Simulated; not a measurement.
# A Sr vacancy in rocksalt SrO, 63 atoms, charge −2

Aim: the barrier for an atom's jump, from a relaxed start and a climbing-image band; single points by other levels frame it (PBEsol and HSE06).

All numbers are computed with an electronic-structure code (PAW, plane waves).

## Step 1: The starting cell

63 atoms (32 O, 31 Sr); a = 10.245 Å, b = 10.245 Å, c = 10.245 Å, α = 90.00°, β = 90.00°, γ = 90.00°. All atoms were shaken off their sites by about 0.02 Å along each axis. Defect site 1: (0.500, 0.500, 0.500).

The runs, in order: (2) PBEsol relaxation at the single k point (¼, ¼, ¼), on 1 × NVIDIA GB200 with 8 threads of Arm Neoverse-V2; (3) HSE06 single point at the single k point (¼, ¼, ¼), on 1 × NVIDIA GB200 with 8 threads of Arm Neoverse-V2; (4) PBEsol band at the single k point (¼, ¼, ¼), on 1 × NVIDIA GB200 with 8 threads of Arm Neoverse-V2; (5) HSE06 single point at the single k point (¼, ¼, ¼), on 1 × NVIDIA GB200 with 8 threads of Arm Neoverse-V2.

## Step 2: Relaxing the atoms with PBEsol

Input file in.yaml:

```yaml
crystal:
  lattice:
    - [10.245493, 0.000000, 0.000000]
    - [0.000000, 10.245493, 0.000000]
    - [0.000000, 0.000000, 10.245493]
  atoms:
    - { symbol: O, position: [0.250275, 0.999150, 0.001664] }
    - { symbol: O, position: [0.248552, 0.999947, 0.505190] }
    - { symbol: O, position: [0.249060, 0.498097, 0.999974] }
    - { symbol: O, position: [0.248591, 0.500140, 0.500803] }
    - { symbol: O, position: [0.751723, 0.996172, 0.001462] }
    - { symbol: O, position: [0.749300, 0.000366, 0.496598] }
    - { symbol: O, position: [0.751750, 0.501113, 0.998784] }
    - { symbol: O, position: [0.752599, 0.502899, 0.500681] }
    - { symbol: O, position: [0.000676, 0.255757, 0.001632] }
    - { symbol: O, position: [0.001750, 0.249110, 0.500827] }
    - { symbol: O, position: [0.998296, 0.748555, 0.999555] }
    - { symbol: O, position: [0.996171, 0.751853, 0.500286] }
    - { symbol: O, position: [0.501881, 0.251873, 0.998320] }
    - { symbol: O, position: [0.500690, 0.248843, 0.501537] }
    - { symbol: O, position: [0.499222, 0.748089, 0.003984] }
    - { symbol: O, position: [0.497871, 0.750778, 0.501876] }
    - { symbol: O, position: [0.996723, 0.000495, 0.251275] }
    - { symbol: O, position: [0.003247, 0.997766, 0.751760] }
    - { symbol: O, position: [0.999816, 0.500476, 0.253282] }
    - { symbol: O, position: [0.002889, 0.499111, 0.752854] }
    - { symbol: O, position: [0.497087, 0.000454, 0.250553] }
    - { symbol: O, position: [0.502215, 0.000713, 0.748487] }
    - { symbol: O, position: [0.494716, 0.501802, 0.254480] }
    - { symbol: O, position: [0.499749, 0.500455, 0.748526] }
    - { symbol: O, position: [0.249130, 0.251824, 0.248968] }
    - { symbol: O, position: [0.250070, 0.249427, 0.751728] }
    - { symbol: O, position: [0.250542, 0.749552, 0.247301] }
    - { symbol: O, position: [0.254858, 0.749389, 0.752231] }
    - { symbol: O, position: [0.751542, 0.253822, 0.255088] }
    - { symbol: O, position: [0.747389, 0.252265, 0.749842] }
    - { symbol: O, position: [0.751879, 0.749828, 0.247712] }
    - { symbol: O, position: [0.751264, 0.755226, 0.749682] }
    - { symbol: Sr, position: [0.002615, 0.003099, 0.999208] }
    - { symbol: Sr, position: [0.002080, 0.000844, 0.496586] }
    - { symbol: Sr, position: [0.001749, 0.497203, 0.999129] }
    - { symbol: Sr, position: [0.000204, 0.495958, 0.496907] }
    - { symbol: Sr, position: [0.502333, 0.998650, 0.000972] }
    - { symbol: Sr, position: [0.499960, 0.996958, 0.498454] }
    - { symbol: Sr, position: [0.501089, 0.498912, 0.997866] }
    - { symbol: Sr, position: [0.251917, 0.252463, 0.001360] }
    - { symbol: Sr, position: [0.250089, 0.251516, 0.502613] }
    - { symbol: Sr, position: [0.248021, 0.752145, 0.999490] }
    - { symbol: Sr, position: [0.249233, 0.748177, 0.500716] }
    - { symbol: Sr, position: [0.752539, 0.250961, 0.001060] }
    - { symbol: Sr, position: [0.748496, 0.250333, 0.498963] }
    - { symbol: Sr, position: [0.749327, 0.749608, 0.002075] }
    - { symbol: Sr, position: [0.749940, 0.751222, 0.502438] }
    - { symbol: Sr, position: [0.251305, 0.997086, 0.248233] }
    - { symbol: Sr, position: [0.251367, 0.000116, 0.749063] }
    - { symbol: Sr, position: [0.251399, 0.499198, 0.252399] }
    - { symbol: Sr, position: [0.252873, 0.497252, 0.748770] }
    - { symbol: Sr, position: [0.754477, 0.998951, 0.248759] }
    - { symbol: Sr, position: [0.745985, 0.996180, 0.751263] }
    - { symbol: Sr, position: [0.742508, 0.500686, 0.251362] }
    - { symbol: Sr, position: [0.751780, 0.502734, 0.748750] }
    - { symbol: Sr, position: [0.000128, 0.246810, 0.247839] }
    - { symbol: Sr, position: [0.001297, 0.252919, 0.749401] }
    - { symbol: Sr, position: [0.998993, 0.751275, 0.251140] }
    - { symbol: Sr, position: [0.003329, 0.749047, 0.751665] }
    - { symbol: Sr, position: [0.498722, 0.249462, 0.250260] }
    - { symbol: Sr, position: [0.498170, 0.250677, 0.752533] }
    - { symbol: Sr, position: [0.501289, 0.749636, 0.247029] }
    - { symbol: Sr, position: [0.501826, 0.750463, 0.748879] }
  symmetry: { detect: false }
kpoints:
  mp_grid: { grid: [1, 1, 1], shift: [0.25, 0.25, 0.25] }
hamiltonian:
  xc: pbesol
total_charge: -2
scf:
  occupations: { method: fermi_dirac, width: 0.01 }
relax:
  f_tol: 0.03
  max_steps: 80
  escape_saddle: false
  adjacent_minimum: "off"
output:
  forces: true
  eigenvalues: true
  populations: true
  charged_corrections: { epsilon: 14.5 }
```

Command:

```
$ dft run in.yaml --threads 8 --pin off --max-ram 118750MiB --runs-dir r --events-out ev --progress --plain --backend cuda --devices 0, --max-vram 170GiB
```

From the report of the run (the log itself wasn't saved):

```csv
item,value
plane waves,21079
k points,1
bands,315
electrons,504
SCF iterations of the last step,5
free energy (eV),-126280.4949
E at zero smearing (eV),-126280.4949
Fermi energy (eV),9.582
largest force (eV/Å),0.026 on atom 41
monopole term (eV),0.550
```

Run time: 3.6 s. Hardware: 1 × NVIDIA GB200 with 8 threads of Arm Neoverse-V2, shared host; peak host memory 1.8 GiB.

The walk:

```csv
accepted step,energy change (eV),largest force component (eV/Å),SCF cycles
1,0.000,1.853,8
2,-1.861,0.398,6
3,-2.067,0.021,7
4,-2.067,0.021,5
```

Largest shifts, less the median shift:

```csv
atom,shift (Å),dx,dy,dz
O23,0.224,0.055,-0.016,-0.217
O24,0.200,0.006,-0.002,0.200
O16,0.174,0.024,0.172,-0.012
O14,0.165,-0.005,-0.164,-0.008
O4,0.162,-0.162,0.000,0.000
O8,0.156,0.153,-0.026,0.001
Sr62,0.125,-0.011,-0.064,0.106
Sr61,0.112,0.022,0.065,-0.088
```

Distances from the vacant site:

```csv
atom,before (Å),after (Å),own shift (Å)
O23,2.516,2.735,0.227
O4,2.576,2.738,0.162
O14,2.573,2.739,0.166
O16,2.570,2.740,0.173
O8,2.588,2.741,0.156
O24,2.546,2.743,0.197
Sr50,3.595,3.518,0.077
Sr60,3.624,3.520,0.106
```

At the single k point (¼, ¼, ¼) the filled levels end at 7.849 eV and the empty ones begin at 11.320 eV, a spacing of 3.47 eV.

## Step 3: HSE06 single point

Input file in.yaml:

```yaml
crystal:
  lattice:
    - [10.245493, 0.000000, 0.000000]
    - [0.000000, 10.245493, 0.000000]
    - [0.000000, 0.000000, 10.245493]
  atoms:
    - { symbol: O, position: [0.249341, 0.000099, 0.000400] }
    - { symbol: O, position: [0.247811, 0.000065, 0.500416] }
    - { symbol: O, position: [0.247900, 0.500116, 0.000423] }
    - { symbol: O, position: [0.232802, 0.500036, 0.500479] }
    - { symbol: O, position: [0.751282, 0.000124, 0.000282] }
    - { symbol: O, position: [0.752565, 0.000195, 0.500245] }
    - { symbol: O, position: [0.752643, 0.500175, 0.000432] }
    - { symbol: O, position: [0.767553, 0.500211, 0.500432] }
    - { symbol: O, position: [0.000394, 0.249170, 0.000416] }
    - { symbol: O, position: [0.000170, 0.247716, 0.500398] }
    - { symbol: O, position: [0.000261, 0.751081, 0.000390] }
    - { symbol: O, position: [0.000112, 0.752468, 0.500334] }
    - { symbol: O, position: [0.500349, 0.247763, 0.000401] }
    - { symbol: O, position: [0.500216, 0.232699, 0.500434] }
    - { symbol: O, position: [0.500286, 0.752452, 0.000464] }
    - { symbol: O, position: [0.500153, 0.767428, 0.500425] }
    - { symbol: O, position: [0.000221, 0.000133, 0.249366] }
    - { symbol: O, position: [0.000343, 0.000131, 0.751348] }
    - { symbol: O, position: [0.000148, 0.500091, 0.248029] }
    - { symbol: O, position: [0.000322, 0.500114, 0.752737] }
    - { symbol: O, position: [0.500214, 0.000104, 0.247993] }
    - { symbol: O, position: [0.500332, 0.000139, 0.752677] }
    - { symbol: O, position: [0.500112, 0.500118, 0.233013] }
    - { symbol: O, position: [0.500318, 0.500121, 0.767695] }
    - { symbol: O, position: [0.250544, 0.250421, 0.250788] }
    - { symbol: O, position: [0.250692, 0.250427, 0.750100] }
    - { symbol: O, position: [0.250530, 0.749698, 0.250763] }
    - { symbol: O, position: [0.250680, 0.749705, 0.750040] }
    - { symbol: O, position: [0.749838, 0.250514, 0.250730] }
    - { symbol: O, position: [0.749986, 0.250600, 0.750012] }
    - { symbol: O, position: [0.749780, 0.749771, 0.250656] }
    - { symbol: O, position: [0.749935, 0.749838, 0.749988] }
    - { symbol: Sr, position: [0.000359, 0.000095, 0.000256] }
    - { symbol: Sr, position: [0.000251, 0.000059, 0.500287] }
    - { symbol: Sr, position: [0.000312, 0.500122, 0.000355] }
    - { symbol: Sr, position: [0.000208, 0.499987, 0.500300] }
    - { symbol: Sr, position: [0.500348, 0.000087, 0.000255] }
    - { symbol: Sr, position: [0.500253, 0.000075, 0.500279] }
    - { symbol: Sr, position: [0.500300, 0.500097, 0.000352] }
    - { symbol: Sr, position: [0.252258, 0.252025, 0.000400] }
    - { symbol: Sr, position: [0.257103, 0.256860, 0.500454] }
    - { symbol: Sr, position: [0.252180, 0.748173, 0.000304] }
    - { symbol: Sr, position: [0.257079, 0.743168, 0.500325] }
    - { symbol: Sr, position: [0.748487, 0.252035, 0.000338] }
    - { symbol: Sr, position: [0.743375, 0.256893, 0.500352] }
    - { symbol: Sr, position: [0.748428, 0.748185, 0.000299] }
    - { symbol: Sr, position: [0.743359, 0.743223, 0.500274] }
    - { symbol: Sr, position: [0.252142, 0.000069, 0.252224] }
    - { symbol: Sr, position: [0.252223, 0.000049, 0.748429] }
    - { symbol: Sr, position: [0.257113, 0.500070, 0.257241] }
    - { symbol: Sr, position: [0.257155, 0.500049, 0.743476] }
    - { symbol: Sr, position: [0.748403, 0.000084, 0.252131] }
    - { symbol: Sr, position: [0.748428, 0.000105, 0.748339] }
    - { symbol: Sr, position: [0.743343, 0.500092, 0.257218] }
    - { symbol: Sr, position: [0.743435, 0.500166, 0.743437] }
    - { symbol: Sr, position: [0.000289, 0.251960, 0.252196] }
    - { symbol: Sr, position: [0.000308, 0.251995, 0.748428] }
    - { symbol: Sr, position: [0.000233, 0.748108, 0.252191] }
    - { symbol: Sr, position: [0.000308, 0.748134, 0.748365] }
    - { symbol: Sr, position: [0.500235, 0.256886, 0.257276] }
    - { symbol: Sr, position: [0.500315, 0.256887, 0.743573] }
    - { symbol: Sr, position: [0.500199, 0.743268, 0.257063] }
    - { symbol: Sr, position: [0.500300, 0.743156, 0.743401] }
  symmetry: { detect: false }
kpoints:
  mp_grid: { grid: [1, 1, 1], shift: [0.25, 0.25, 0.25] }
hamiltonian:
  xc: hse06
total_charge: -2
scf:
  occupations: { method: fermi_dirac, width: 0.01 }
output:
  forces: true
  eigenvalues: true
  populations: true
  charged_corrections: { epsilon: 14.5 }
  eigenstates: { kpoints: [[0.25, 0.25, 0.25]], e_range: [-6.0, 6.0], localisation: true }
```

Command:

```
$ dft run in.yaml --threads 8 --pin off --max-ram 118750MiB --runs-dir r --events-out ev --progress --plain --backend cuda --devices 0, --max-vram 170GiB
```

The log of this run was not kept. Its report gave:

```csv
item,value
plane waves,21079
k points,1
bands,315
electrons,504
SCF iterations,17
outer exchange loops,2
free energy (eV),-128173.3492
E at zero smearing (eV),-128173.3492
Fermi energy (eV),9.490
largest force (eV/Å),0.046 on atom 62
monopole term (eV),0.550
```

It took 14 s on 1 × NVIDIA GB200 with 8 threads of Arm Neoverse-V2, shared host; peak host memory 3.2 GiB.

Top filled level 6.960 eV, lowest empty level 12.023 eV: 5.06 eV apart at the single k point (¼, ¼, ¼).

The states next to the gap (eigenstates.tsv), from the top filled level:

```csv
level (eV),spin,filling,atoms sharing it,main element,its share,largest atom
-0.48,both,2.00,19.5,O,0.92,–
-0.45,both,2.00,20.3,O,0.92,–
-0.36,both,2.00,8.9,O,0.90,O8 (0.14)
0.00,both,2.00,5.2,O,0.92,O8 (0.28)
0.00,both,2.00,5.2,O,0.92,O23 (0.26)
5.06,both,0.00,56.1,Sr,0.63,–
5.07,both,0.00,54.8,Sr,0.63,–
5.07,both,0.00,54.9,Sr,0.63,–
```

The largest force by HSE06 is only 0.05 eV/Å (on Sr62), so the positions lie close to this level's own in this cell.

[end of part 1 of 2]
